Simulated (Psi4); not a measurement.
# InNH2Cl (SMILES [NH2][In][Cl]) at UCAM-B3LYP/STO-6G

What is the vertical doublet–quartet gap of InNH2Cl at UCAM-B3LYP/STO-6G? 

Program for the calculation: Psi4 1.11.

4 further runs of the same task are left out: 3 that didn't finish, 1 set aside as unsound or not needed.

### 1 The structure to begin with

The species is InNH2Cl (5 atoms), meant as a doublet with charge 0. SMILES: `[NH2][In][Cl]`. The shape is that of a PBE0-D4/def2-TZVP optimisation. This is one conformer, not always the lowest.

Bond lengths: N1–In2 2.072 Å, In2–Cl3 2.369 Å, N1–H4 1.015 Å, N1–H5 1.017 Å. Angles: N1–In2–Cl3 113.1°, In2–N1–H4 113.0°, In2–N1–H5 110.3°, H4–N1–H5 107.4°.

### 2 A single-point energy at UCAM-B3LYP/STO-6G

File calc.dat:

```
memory 1600 mb

molecule {
  0 2
  N     -0.142600     0.808600    -0.493900
  In    -0.411600    -1.217800    -0.153300
  Cl     1.391500    -2.211500     1.018700
  H     -0.999700     1.283800    -0.756700
  H      0.212300     1.263200     0.343800
  units angstrom
  symmetry c1
}

set reference uks
set scf_type pk

e_tot, wfn = energy("cam-b3lyp/STO-6G", return_wfn=True)
```

The run is started by

```sh
$ psi4 -n 1 calc.dat calc.out
```

calc.out:

```text
[...]
  Running in c1 symmetry.
[...]
  Nuclear repulsion =  322.390401142851715
[...]
  Multiplicity = 2
[...]
  Nalpha       = 38
  Nbeta        = 37
[...]
    Number of basis functions: 43
[...]
   @UKS iter   1: -6228.88261256479109   -2.49982e+00   1.57316e-02 DIIS/ADIIS
[...]
   @UKS iter  10: -6229.32274067084018   -4.44934e-08   5.00710e-07 DIIS
[...]
   @S^2 Observed:                7.527411299E-01
[...]
    Orbital Energies [Eh]
    ---------------------
    Alpha Occupied:
       1A   -986.986380     2A   -140.618048     3A   -135.080640
       4A   -135.079827     5A   -135.079536     6A   -101.584023
       7A    -24.527489     8A    -23.279738     9A    -23.275483
      10A    -23.274048    11A    -15.609689    12A    -15.608694
      13A    -15.607207    14A    -15.604451    15A    -15.604215
      16A    -14.317957    17A     -9.164318    18A     -7.013542
      19A     -7.003985    20A     -7.003579    21A     -3.427599
      22A     -2.606420    23A     -2.598023    24A     -2.594052
      25A     -0.854453    26A     -0.743785    27A     -0.478882
      28A     -0.394792    29A     -0.357042    30A     -0.330619
      31A     -0.327627    32A     -0.325412    33A     -0.318727
      34A     -0.282716    35A     -0.266026    36A     -0.254766
[...]
  @UKS Final Energy: -6229.32274067084018
   => Energetics <=
    Nuclear Repulsion Energy =            322.3904011428517151
    One-Electron Energy =               -9263.4876576067727001
    Two-Electron Energy =                2863.4695462802087604
    DFT Exchange-Correlation Energy =    -151.6950304871276956
    Empirical Dispersion Energy =           0.0000000000000000
    VV10 Nonlocal Energy =                  0.0000000000000000
    Total Energy =                      -6229.3227406708410854
[...]
 Multipole Moments:
 ------------------------------------------------------------------------------------
     Multipole            Electronic (a.u.)      Nuclear  (a.u.)        Total (a.u.)
 ------------------------------------------------------------------------------------
 L = 1.  Multiply by 2.5417464519 to convert [e a0] to [Debye]
 Dipole X            :         -5.9029987            4.4333976           -1.4696010
 Dipole Y            :         -4.8943817            5.4525214            0.5581397
 Dipole Z            :         -2.4902534            2.0965757           -0.3936777
 Magnitude           :                                                    1.6205645
[...]
```

Wall time 6.6 s (1 thread of Intel Xeon 6975P-C (Granite Rapids), shared host); peak memory 0.3 GiB.

### 3 The quartet

File job.py:

```python
import psi4

psi4.set_memory('1600 MB')
psi4.set_num_threads(1)
psi4.set_output_file('output.dat', False)

molecule = psi4.geometry("""
0 4
N
In 1 2.072358
Cl 2 2.369007 1 113.1207
H 1 1.014642 2 113.009 3 -164.07964
H 1 1.017033 4 107.38364 2 -121.86895
symmetry c1
""")

psi4.set_options({
    'reference': 'uks',
    'scf_type': 'pk',
})

energy_value = psi4.energy('cam-b3lyp/STO-6G')
print('E =', round(energy_value, 9))
for k, v in sorted(psi4.core.scalar_variables().items()):
    print(f'{k:45s} {v:18.10f}')
```

The run is started by

```sh
$ python job.py
```

output.dat:

```text
[...]
  Running in c1 symmetry.
[...]
  Nuclear repulsion =  322.390372506973449
[...]
  Multiplicity = 4
[...]
  Nalpha       = 39
  Nbeta        = 36
[...]
    Number of basis functions: 43
[...]
   @UKS iter   1: -6228.80185520283430   -2.41906e+00   1.37344e-02 DIIS/ADIIS
[...]
   @UKS iter  15: -6229.16524216525431   -3.01125e-08   7.01927e-07 DIIS
[...]
   @S^2 Observed:                3.752893977E+00
[...]
    Orbital Energies [Eh]
    ---------------------
    Alpha Occupied:
       1A   -987.022174     2A   -140.654154     3A   -135.119042
       4A   -135.115566     5A   -135.114893     6A   -101.564572
       7A    -24.555058     8A    -23.310786     9A    -23.301773
      10A    -23.300612    11A    -15.641693    12A    -15.637108
      13A    -15.636568    14A    -15.631444    15A    -15.631341
      16A    -14.491448    17A     -9.144617    18A     -6.994180
      19A     -6.984591    20A     -6.983604    21A     -3.432470
      22A     -2.616463    23A     -2.601839    24A     -2.593486
      25A     -0.990825    26A     -0.722937    27A     -0.594079
      28A     -0.485698    29A     -0.413326    30A     -0.355217
      31A     -0.335040    32A     -0.325236    33A     -0.321775
      34A     -0.320704    35A     -0.285237    36A     -0.248659
[...]
  @UKS Final Energy: -6229.16524216525431
   => Energetics <=
    Nuclear Repulsion Energy =            322.3903725069734492
    One-Electron Energy =               -9261.7982642555070925
    Two-Electron Energy =                2861.8023478020922994
    DFT Exchange-Correlation Energy =    -151.5596982188139066
    Empirical Dispersion Energy =           0.0000000000000000
    VV10 Nonlocal Energy =                  0.0000000000000000
    Total Energy =                      -6229.1652421652543126
[...]
 Multipole Moments:
 ------------------------------------------------------------------------------------
     Multipole            Electronic (a.u.)      Nuclear  (a.u.)        Total (a.u.)
 ------------------------------------------------------------------------------------
 L = 1.  Multiply by 2.5417464519 to convert [e a0] to [Debye]
 Dipole X            :         -0.4611011            0.9434861            0.4823849
 Dipole Y            :          6.2556148           -4.6849890            1.5706257
 Dipole Z            :          3.5549254           -5.5624962           -2.0075708
 Magnitude           :                                                    2.5942053
[...]
```

Standard output:

```text
E = -6229.165242165
CURRENT ENERGY                                  -6229.1652421653
CURRENT REFERENCE ENERGY                        -6229.1652421653
DD SOLVATION ENERGY                                 0.0000000000
DFT FUNCTIONAL TOTAL ENERGY                     -6229.1652421653
DFT TOTAL ENERGY                                -6229.1652421653
DFT VV10 ENERGY                                     0.0000000000
DFT XC ENERGY                                    -151.5596982188
GRID ELECTRONS ALPHA                               38.9999905851
GRID ELECTRONS BETA                                35.9999905721
GRID ELECTRONS TOTAL                               74.9999811573
NUCLEAR REPULSION ENERGY                          322.3903725070
ONE-ELECTRON ENERGY                             -9261.7982642555
PCM POLARIZATION ENERGY                             0.0000000000
PE ENERGY                                           0.0000000000
SCF ITERATION ENERGY                            -6229.1652421653
SCF ITERATIONS                                     15.0000000000
SCF TOTAL ENERGY                                -6229.1652421653
TWO-ELECTRON ENERGY                              2861.8023478021
XC GRID RADIAL POINTS                              75.0000000000
XC GRID SPHERICAL POINTS                          302.0000000000
XC GRID TOTAL POINTS                           105686.0000000000
```

Wall time 7.5 s (1 thread of Intel Xeon 6975P-C (Granite Rapids), shared host); peak memory 0.3 GiB.

### 4 Summary of results

Level: UCAM-B3LYP/STO-6G.

| quantity | value |
| --- | --- |
| doublet: total energy | -6229.32274 Eh |
| doublet: dipole moment | 4.12 D |
| doublet: HOMO energy (highest over α and β) | -4.35 eV |
| doublet: LUMO energy (lowest over α and β) | 1.12 eV |
| doublet: ⟨S²⟩ | 0.753 |
| quartet: total energy | -6229.16524 Eh |
| quartet: dipole moment | 6.59 D |
| quartet: HOMO energy (highest over α and β) | -1.45 eV |
| quartet: ⟨S²⟩ | 3.753 |
| vertical energy of the quartet above the doublet | 4.286 eV |

**Reading.** At this shape the quartet lies 4.29 eV (414 kJ/mol) above the doublet. In a minimal basis such a difference can be off by several eV, whatever the method. Relativity is left out (doublet) although the molecule holds a heavy atom. Relativity is left out (quartet) although the molecule holds a heavy atom.
